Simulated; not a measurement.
# A Cd vacancy in chalcopyrite CdGeP2, 63 atoms, charge −2, part 2 of 2

PAW. Earlier steps stand in the parts before.

**4. The band**

in.yaml reads:

```yaml
crystal:
  lattice:
    - [11.426898, -0.000724, -0.000256]
    - [-0.000724, 11.426898, -0.000256]
    - [-0.000241, -0.000241, 10.837873]
  atoms:
    - { symbol: Cd, position: [0.000034, 0.001471, 0.001091] }
    - { symbol: Cd, position: [0.999835, 0.501070, 0.000036] }
    - { symbol: Cd, position: [0.505897, 0.012420, 0.014021] }
    - { symbol: Cd, position: [0.494344, 0.490444, 0.011238] }
    - { symbol: Cd, position: [0.999861, 0.249628, 0.251443] }
    - { symbol: Cd, position: [0.998940, 0.749687, 0.250932] }
    - { symbol: Cd, position: [0.499597, 0.749532, 0.250850] }
    - { symbol: Cd, position: [0.251134, 0.002879, 0.752746] }
    - { symbol: Cd, position: [0.251696, 0.499685, 0.750013] }
    - { symbol: Cd, position: [0.747288, 0.000379, 0.750356] }
    - { symbol: Cd, position: [0.749014, 0.498197, 0.750515] }
    - { symbol: Cd, position: [0.259093, 0.244474, 0.489786] }
    - { symbol: Cd, position: [0.249010, 0.750757, 0.502168] }
    - { symbol: Cd, position: [0.738148, 0.256105, 0.488809] }
    - { symbol: Cd, position: [0.749047, 0.749146, 0.500693] }
    - { symbol: Ge, position: [0.999928, 0.001573, 0.499096] }
    - { symbol: Ge, position: [0.998902, 0.498933, 0.497625] }
    - { symbol: Ge, position: [0.495672, 0.002535, 0.494110] }
    - { symbol: Ge, position: [0.503831, 0.495656, 0.491631] }
    - { symbol: Ge, position: [0.253520, 0.004787, 0.253713] }
    - { symbol: Ge, position: [0.253459, 0.498090, 0.246215] }
    - { symbol: Ge, position: [0.746363, 0.004182, 0.246194] }
    - { symbol: Ge, position: [0.744556, 0.493961, 0.250825] }
    - { symbol: Ge, position: [0.253728, 0.256599, 0.005546] }
    - { symbol: Ge, position: [0.251836, 0.751063, 0.000229] }
    - { symbol: Ge, position: [0.748837, 0.246699, 0.003084] }
    - { symbol: Ge, position: [0.748624, 0.750824, 0.999785] }
    - { symbol: Ge, position: [0.000114, 0.251061, 0.746330] }
    - { symbol: Ge, position: [0.999733, 0.750899, 0.749205] }
    - { symbol: Ge, position: [0.499858, 0.250606, 0.748801] }
    - { symbol: Ge, position: [0.499974, 0.750149, 0.751139] }
    - { symbol: P, position: [0.140804, 0.125462, 0.124562] }
    - { symbol: P, position: [0.140277, 0.625576, 0.124504] }
    - { symbol: P, position: [0.633890, 0.144820, 0.145498] }
    - { symbol: P, position: [0.639116, 0.623317, 0.123901] }
    - { symbol: P, position: [0.112740, 0.126010, 0.621292] }
    - { symbol: P, position: [0.108143, 0.623142, 0.624716] }
    - { symbol: P, position: [0.608333, 0.124175, 0.622123] }
    - { symbol: P, position: [0.608279, 0.622460, 0.623586] }
    - { symbol: P, position: [0.369201, 0.359931, 0.146557] }
    - { symbol: P, position: [0.360167, 0.877077, 0.125265] }
    - { symbol: P, position: [0.860437, 0.374867, 0.123417] }
    - { symbol: P, position: [0.858639, 0.875326, 0.124774] }
    - { symbol: P, position: [0.390923, 0.118774, 0.355854] }
    - { symbol: P, position: [0.372605, 0.610126, 0.376105] }
    - { symbol: P, position: [0.871805, 0.110129, 0.375381] }
    - { symbol: P, position: [0.871413, 0.607197, 0.372790] }
    - { symbol: P, position: [0.126690, 0.390052, 0.374506] }
    - { symbol: P, position: [0.124826, 0.890980, 0.374566] }
    - { symbol: P, position: [0.604431, 0.376230, 0.349576] }
    - { symbol: P, position: [0.625353, 0.890064, 0.374912] }
    - { symbol: P, position: [0.124398, 0.360236, 0.874298] }
    - { symbol: P, position: [0.124603, 0.860141, 0.874674] }
    - { symbol: P, position: [0.624032, 0.359045, 0.876628] }
    - { symbol: P, position: [0.620890, 0.863409, 0.879291] }
    - { symbol: P, position: [0.390092, 0.375172, 0.621937] }
    - { symbol: P, position: [0.389278, 0.875906, 0.625807] }
    - { symbol: P, position: [0.885688, 0.372572, 0.619520] }
    - { symbol: P, position: [0.889081, 0.875715, 0.624489] }
    - { symbol: P, position: [0.375550, 0.142022, 0.878099] }
    - { symbol: P, position: [0.376745, 0.637155, 0.878116] }
    - { symbol: P, position: [0.874865, 0.139815, 0.872831] }
    - { symbol: P, position: [0.873474, 0.640590, 0.873810] }
  symmetry: { detect: false }
kpoints:
  mp_grid: { grid: [1, 1, 1], shift: [0.25, 0.25, 0.25] }
hamiltonian:
  xc: pbesol
total_charge: -2
scf:
  occupations: { method: fermi_dirac, width: 0.01 }
neb:
  images: 5
  f_tol: 0.06
  max_iterations: 90
  relax_end_points: true
  final_atoms:
    - { symbol: Cd, position: [0.000034, 0.001471, 0.001091] }
    - { symbol: Cd, position: [0.999835, 0.501070, 0.000036] }
    - { symbol: Cd, position: [0.505897, 0.012420, 0.014021] }
    - { symbol: Cd, position: [0.494344, 0.490444, 0.011238] }
    - { symbol: Cd, position: [0.999861, 0.249628, 0.251443] }
    - { symbol: Cd, position: [0.998940, 0.749687, 0.250932] }
    - { symbol: Cd, position: [0.499597, 0.749532, 0.250850] }
    - { symbol: Cd, position: [0.251134, 0.002879, 0.752746] }
    - { symbol: Cd, position: [0.251696, 0.499685, 0.750013] }
    - { symbol: Cd, position: [0.747288, 0.000379, 0.750356] }
    - { symbol: Cd, position: [0.749014, 0.498197, 0.750515] }
    - { symbol: Cd, position: [0.500000, 0.250000, 0.249990] }
    - { symbol: Cd, position: [0.249010, 0.750757, 0.502168] }
    - { symbol: Cd, position: [0.738148, 0.256105, 0.488809] }
    - { symbol: Cd, position: [0.749047, 0.749146, 0.500693] }
    - { symbol: Ge, position: [0.999928, 0.001573, 0.499096] }
    - { symbol: Ge, position: [0.998902, 0.498933, 0.497625] }
    - { symbol: Ge, position: [0.495672, 0.002535, 0.494110] }
    - { symbol: Ge, position: [0.503831, 0.495656, 0.491631] }
    - { symbol: Ge, position: [0.253520, 0.004787, 0.253713] }
    - { symbol: Ge, position: [0.253459, 0.498090, 0.246215] }
    - { symbol: Ge, position: [0.746363, 0.004182, 0.246194] }
    - { symbol: Ge, position: [0.744556, 0.493961, 0.250825] }
    - { symbol: Ge, position: [0.253728, 0.256599, 0.005546] }
    - { symbol: Ge, position: [0.251836, 0.751063, 0.000229] }
    - { symbol: Ge, position: [0.748837, 0.246699, 0.003084] }
    - { symbol: Ge, position: [0.748624, 0.750824, 0.999785] }
    - { symbol: Ge, position: [0.000114, 0.251061, 0.746330] }
    - { symbol: Ge, position: [0.999733, 0.750899, 0.749205] }
    - { symbol: Ge, position: [0.499858, 0.250606, 0.748801] }
    - { symbol: Ge, position: [0.499974, 0.750149, 0.751139] }
    - { symbol: P, position: [0.140804, 0.125462, 0.124562] }
    - { symbol: P, position: [0.140277, 0.625576, 0.124504] }
    - { symbol: P, position: [0.633890, 0.144820, 0.145498] }
    - { symbol: P, position: [0.639116, 0.623317, 0.123901] }
    - { symbol: P, position: [0.112740, 0.126010, 0.621292] }
    - { symbol: P, position: [0.108143, 0.623142, 0.624716] }
    - { symbol: P, position: [0.608333, 0.124175, 0.622123] }
    - { symbol: P, position: [0.608279, 0.622460, 0.623586] }
    - { symbol: P, position: [0.369201, 0.359931, 0.146557] }
    - { symbol: P, position: [0.360167, 0.877077, 0.125265] }
    - { symbol: P, position: [0.860437, 0.374867, 0.123417] }
    - { symbol: P, position: [0.858639, 0.875326, 0.124774] }
    - { symbol: P, position: [0.390923, 0.118774, 0.355854] }
    - { symbol: P, position: [0.372605, 0.610126, 0.376105] }
    - { symbol: P, position: [0.871805, 0.110129, 0.375381] }
    - { symbol: P, position: [0.871413, 0.607197, 0.372790] }
    - { symbol: P, position: [0.126690, 0.390052, 0.374506] }
    - { symbol: P, position: [0.124826, 0.890980, 0.374566] }
    - { symbol: P, position: [0.604431, 0.376230, 0.349576] }
    - { symbol: P, position: [0.625353, 0.890064, 0.374912] }
    - { symbol: P, position: [0.124398, 0.360236, 0.874298] }
    - { symbol: P, position: [0.124603, 0.860141, 0.874674] }
    - { symbol: P, position: [0.624032, 0.359045, 0.876628] }
    - { symbol: P, position: [0.620890, 0.863409, 0.879291] }
    - { symbol: P, position: [0.390092, 0.375172, 0.621937] }
    - { symbol: P, position: [0.389278, 0.875906, 0.625807] }
    - { symbol: P, position: [0.885688, 0.372572, 0.619520] }
    - { symbol: P, position: [0.889081, 0.875715, 0.624489] }
    - { symbol: P, position: [0.375550, 0.142022, 0.878099] }
    - { symbol: P, position: [0.376745, 0.637155, 0.878116] }
    - { symbol: P, position: [0.874865, 0.139815, 0.872831] }
    - { symbol: P, position: [0.873474, 0.640590, 0.873810] }
```

Run with:

```sh
dft run in.yaml --threads 8 --pin off --max-ram 118750MiB --runs-dir r --events-out ev --progress --plain --backend cuda --devices 0,
```

From the report of the run (the log itself wasn't saved):

| item | value |
| --- | --- |
| plane waves | 27593 |
| k points | 1 |
| bands | 412 |
| electrons | 686 |
| SCF iterations of the last step | 6 |
| free energy (eV) | -214485.7407 |
| E at zero smearing (eV) | -214485.7407 |
| Fermi energy (eV) | 8.329 |
| largest force (eV/Å) | 0.030 on atom 18 |

Run time: 70 s. Hardware: 1 × NVIDIA GB300 Max-Q with 8 threads of Arm Neoverse-V2, shared host; peak host memory 3.2 GiB.

The converged band, image by image:

| image | path (Å) | energy (eV) | Cd12: x | y | z (Å) |
| --- | --- | --- | --- | --- | --- |
| 0 | 0.00 | 0.000 | 2.960 | 2.793 | 5.308 |
| 1 | 1.00 | 0.380 | 3.495 | 3.001 | 4.745 |
| 2 | 2.01 | 0.764 | 4.139 | 3.241 | 4.137 |
| 3 | 3.01 | 0.882 | 4.864 | 3.261 | 3.592 |
| 4 | 3.63 | 0.749 | 5.136 | 3.197 | 3.307 |
| 5 | 4.24 | 0.209 | 5.377 | 3.011 | 3.058 |
| 6 | 4.86 | 0.000 | 5.595 | 2.799 | 2.835 |

At the highest image the nearest atoms to Cd12 are P44 at 2.43 Å, P40 at 2.54 Å, P50 at 2.58 Å, P56 at 3.03 Å, Ge19 at 3.26 Å.

The barrier read from these images is 0.88 eV, at the single k point (¼, ¼, ¼) in a cell of 63 atoms.

**5. HSE06 single point**

in.yaml reads:

```yaml
crystal:
  lattice:
    - [11.426898, -0.000724, -0.000256]
    - [-0.000724, 11.426898, -0.000256]
    - [-0.000241, -0.000241, 10.837873]
  atoms:
    - { symbol: Cd, position: [0.000129, 0.999790, 0.000770] }
    - { symbol: Cd, position: [0.996756, 0.497419, 0.000640] }
    - { symbol: Cd, position: [0.500669, 0.012222, 0.014825] }
    - { symbol: Cd, position: [0.498264, 0.494249, 0.004599] }
    - { symbol: Cd, position: [0.006642, 0.257156, 0.264593] }
    - { symbol: Cd, position: [0.993165, 0.754263, 0.252435] }
    - { symbol: Cd, position: [0.498281, 0.755192, 0.249644] }
    - { symbol: Cd, position: [0.242218, 0.012471, 0.744508] }
    - { symbol: Cd, position: [0.252706, 0.487453, 0.736347] }
    - { symbol: Cd, position: [0.746214, 0.998600, 0.755553] }
    - { symbol: Cd, position: [0.748317, 0.497068, 0.754134] }
    - { symbol: Cd, position: [0.425707, 0.285396, 0.331468] }
    - { symbol: Cd, position: [0.247794, 0.750257, 0.504911] }
    - { symbol: Cd, position: [0.745740, 0.249080, 0.499565] }
    - { symbol: Cd, position: [0.756617, 0.743752, 0.504987] }
    - { symbol: Ge, position: [0.000209, 0.005200, 0.506120] }
    - { symbol: Ge, position: [0.002695, 0.493980, 0.497256] }
    - { symbol: Ge, position: [0.503067, 0.990331, 0.500752] }
    - { symbol: Ge, position: [0.497377, 0.506727, 0.505787] }
    - { symbol: Ge, position: [0.244560, 0.996932, 0.250718] }
    - { symbol: Ge, position: [0.238255, 0.509113, 0.252536] }
    - { symbol: Ge, position: [0.743079, 0.004326, 0.250604] }
    - { symbol: Ge, position: [0.746866, 0.497553, 0.248864] }
    - { symbol: Ge, position: [0.248453, 0.251435, 0.002343] }
    - { symbol: Ge, position: [0.248738, 0.747052, 0.994483] }
    - { symbol: Ge, position: [0.747699, 0.243409, 0.005212] }
    - { symbol: Ge, position: [0.747856, 0.751234, 0.001139] }
    - { symbol: Ge, position: [0.002323, 0.246006, 0.743792] }
    - { symbol: Ge, position: [0.999419, 0.750405, 0.750764] }
    - { symbol: Ge, position: [0.494642, 0.253838, 0.741953] }
    - { symbol: Ge, position: [0.496304, 0.751490, 0.756356] }
    - { symbol: P, position: [0.136244, 0.126526, 0.127812] }
    - { symbol: P, position: [0.130519, 0.631187, 0.122351] }
    - { symbol: P, position: [0.628468, 0.142865, 0.146750] }
    - { symbol: P, position: [0.637153, 0.624759, 0.125112] }
    - { symbol: P, position: [0.118101, 0.140496, 0.605300] }
    - { symbol: P, position: [0.106589, 0.621730, 0.625736] }
    - { symbol: P, position: [0.607556, 0.121107, 0.625471] }
    - { symbol: P, position: [0.608623, 0.628059, 0.631631] }
    - { symbol: P, position: [0.351133, 0.380149, 0.134243] }
    - { symbol: P, position: [0.354239, 0.873573, 0.120378] }
    - { symbol: P, position: [0.859871, 0.371512, 0.127803] }
    - { symbol: P, position: [0.854896, 0.878565, 0.125340] }
    - { symbol: P, position: [0.413849, 0.073154, 0.330553] }
    - { symbol: P, position: [0.372637, 0.615412, 0.374121] }
    - { symbol: P, position: [0.873483, 0.109499, 0.375394] }
    - { symbol: P, position: [0.874748, 0.604353, 0.374396] }
    - { symbol: P, position: [0.143445, 0.385399, 0.391824] }
    - { symbol: P, position: [0.120421, 0.889658, 0.379844] }
    - { symbol: P, position: [0.618932, 0.393318, 0.378727] }
    - { symbol: P, position: [0.632761, 0.880708, 0.379847] }
    - { symbol: P, position: [0.122783, 0.359220, 0.873357] }
    - { symbol: P, position: [0.125336, 0.861689, 0.871194] }
    - { symbol: P, position: [0.622505, 0.355264, 0.875470] }
    - { symbol: P, position: [0.617699, 0.863192, 0.883910] }
    - { symbol: P, position: [0.380692, 0.359570, 0.595495] }
    - { symbol: P, position: [0.385572, 0.876426, 0.631127] }
    - { symbol: P, position: [0.887648, 0.374038, 0.625129] }
    - { symbol: P, position: [0.888944, 0.876162, 0.628584] }
    - { symbol: P, position: [0.374123, 0.142390, 0.875570] }
    - { symbol: P, position: [0.371305, 0.630385, 0.871310] }
    - { symbol: P, position: [0.875378, 0.139201, 0.874472] }
    - { symbol: P, position: [0.872681, 0.640782, 0.875802] }
  symmetry: { detect: false }
kpoints:
  mp_grid: { grid: [1, 1, 1], shift: [0.25, 0.25, 0.25] }
hamiltonian:
  xc: hse06
total_charge: -2
scf:
  occupations: { method: fermi_dirac, width: 0.01 }
output:
  forces: true
  eigenvalues: true
  populations: true
  charged_corrections: { epsilon: 13 }
  eigenstates: { kpoints: [[0.25, 0.25, 0.25]], e_range: [-6.0, 6.0], localisation: true }
```

Run with:

```sh
dft run in.yaml --threads 8 --pin off --max-ram 118750MiB --runs-dir r --events-out ev --progress --plain --backend cuda --devices 0,
```

The log of this run was not kept. Its report gave:

| item | value |
| --- | --- |
| plane waves | 27593 |
| k points | 1 |
| bands | 412 |
| electrons | 686 |
| SCF iterations | 25 |
| outer exchange loops | 2 |
| free energy (eV) | -216792.6965 |
| E at zero smearing (eV) | -216792.6965 |
| Fermi energy (eV) | 8.435 |
| largest force (eV/Å) | 0.279 on atom 34 |
| monopole term (eV) | 0.559 |

It took 42 s on 1 × NVIDIA GB300 Max-Q with 8 threads of Arm Neoverse-V2, shared host; peak host memory 4.8 GiB.

Top filled level 7.322 eV, lowest empty level 9.548 eV: 2.23 eV apart at the single k point (¼, ¼, ¼). This point lies off Γ, so the spacing can exceed the gap by much.

Frontier states and how far they spread:

| level (eV) | spin | filling | atoms sharing it | main element | its share | largest atom |
| --- | --- | --- | --- | --- | --- | --- |
| -0.31 | both | 2.00 | 33.0 | P | 0.75 | – |
| -0.19 | both | 2.00 | 37.0 | P | 0.76 | – |
| 0.00 | both | 2.00 | 10.6 | P | 0.78 | P44 (0.28) |
| 2.23 | both | 0.00 | 55.9 | P | 0.55 | – |
| 2.32 | both | 0.00 | 43.0 | P | 0.54 | – |
| 2.40 | both | 0.00 | 55.0 | P | 0.56 | – |
| 2.49 | both | 0.00 | 51.7 | P | 0.55 | – |
| 2.51 | both | 0.00 | 49.4 | P | 0.57 | – |

**6. Results**

This closing draws on all 2 parts.

| level | time | top filled to lowest empty (eV) |
| --- | --- | --- |
| PBEsol, relaxation | 8.4 s (GPU) | 1.40 |
| HSE06 | 42 s (GPU) | 2.26 |
| HSE06, at the band's top | 42 s (GPU) | 2.23 |

| quantity | value |
| --- | --- |
| relaxation | 5 recorded steps, 1.18 eV gained |
| largest shift | 0.40 Å (P50) |
| barrier forwards, backwards | 0.88, 0.88 eV |
| jump | Cd by 3.61 Å |
| band iterations | 17 |
| top less start by HSE06 | 0.97 eV |

The relaxation lowers the energy by 1.18 eV; the largest shift is 0.40 Å (P50). The PBEsol barrier is 0.88 eV forwards and 0.88 eV back, about 34 times kT at 300 K, without charge corrections. The cell's size and k points aren't converged for it. The top is a first-order saddle. On the same two geometries HSE06 gives 0.97 eV. At the same k points, PBEsol gives a spacing 0.86 eV smaller than the 2.26 eV of HSE06. In a defect cell this spacing can involve defect levels, so it need not be the gap. Spin–orbit coupling is left out, which matters for the band edges of the heavier elements here.
